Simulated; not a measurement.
# CH3Cl2NbO, SMILES [CH3][Nb](=[O])([Cl])[Cl]: vertical energies of changing the electron count

Program: the Python package of the program (0.2.0).

Contents of `ch3cl2nbo.xyz`:
```text
8

C    -0.71060   -0.31520    0.96080
Nb    0.65720    0.12110   -0.69510
O     2.15120   -0.81710   -0.42970
Cl   -0.25230   -0.53300   -2.77960
Cl    1.17100    2.46020   -0.77910
H    -1.35540   -1.15950    0.71100
H    -0.17040   -0.43030    1.89560
H    -1.39860    0.61670    1.06030
```

The cells in order, each with its output:

In [1]:
```python
import dft as az
```

In [2]:
```python
def single_point(molecule, charge=0, unpaired=0):
    calc = molecule.calculation().basis(gaussian="def2-SVPD").functional("b3lyp")
    if charge:
        calc = calc.charge(charge)
    if unpaired:
        calc = calc.spin("collinear", total=unpaired)
    report = calc.run(threads=1).report
    if report["published_state_doubts"]:
        print("  doubts:", report["published_state_doubts"])
    return report["free_energy_ev"]
```

In [3]:
```python
ch3cl2nbo = az.Crystal.molecule_from_extxyz("ch3cl2nbo.xyz")

parent = single_point(ch3cl2nbo, 0, 0)
cation = single_point(ch3cl2nbo, 1, 1)
print(f"E(N)   = {parent:.5f} eV")
print(f"E(N-1) = {cation:.5f} eV  (1 unpaired)")
print(f"vertical ionisation energy {cation - parent:.3f} eV")
anion = single_point(ch3cl2nbo, -1, 1)
print(f"E(N+1) = {anion:.5f} eV  (1 unpaired)")
print(f"vertical electron affinity {parent - anion:.3f} eV" + ("" if anion < parent else " (unbound in this basis)"))
print(f"fundamental gap IP - EA = {cation + anion - 2 * parent:.3f} eV")
```
```text
E(N)   = -29725.36296 eV
E(N-1) = -29714.39221 eV  (1 unpaired)
vertical ionisation energy 10.971 eV
E(N+1) = -29727.27887 eV  (1 unpaired)
vertical electron affinity 1.916 eV
fundamental gap IP - EA = 9.055 eV
```

At this unrelaxed geometry removing an electron costs 10.97 eV and adding one releases 1.92 eV.

Total energies depend on the basis set; only differences at equal settings carry meaning. The geometry is a force-field or estimated start, not a minimum of this method, and the basis set is short of its limit. All parts are taken at fixed geometry, without zero-point energy. At an unrelaxed start these energies can be a whole eV from those at the minimum, and a small affinity can change sign. def2 sets replace the cores of elements past krypton by effective core potentials. b3lyp holds the VWN-RPA fit, as in Gaussian; the form of ORCA and Turbomole is b3lyp5. Hardware and time: 2.5 min on 1 thread of Intel(R) Xeon(R) Platinum 8259CL CPU @ 2.50GHz (Skylake/Cascade Lake) (shared host), peak memory 0.89 GiB.
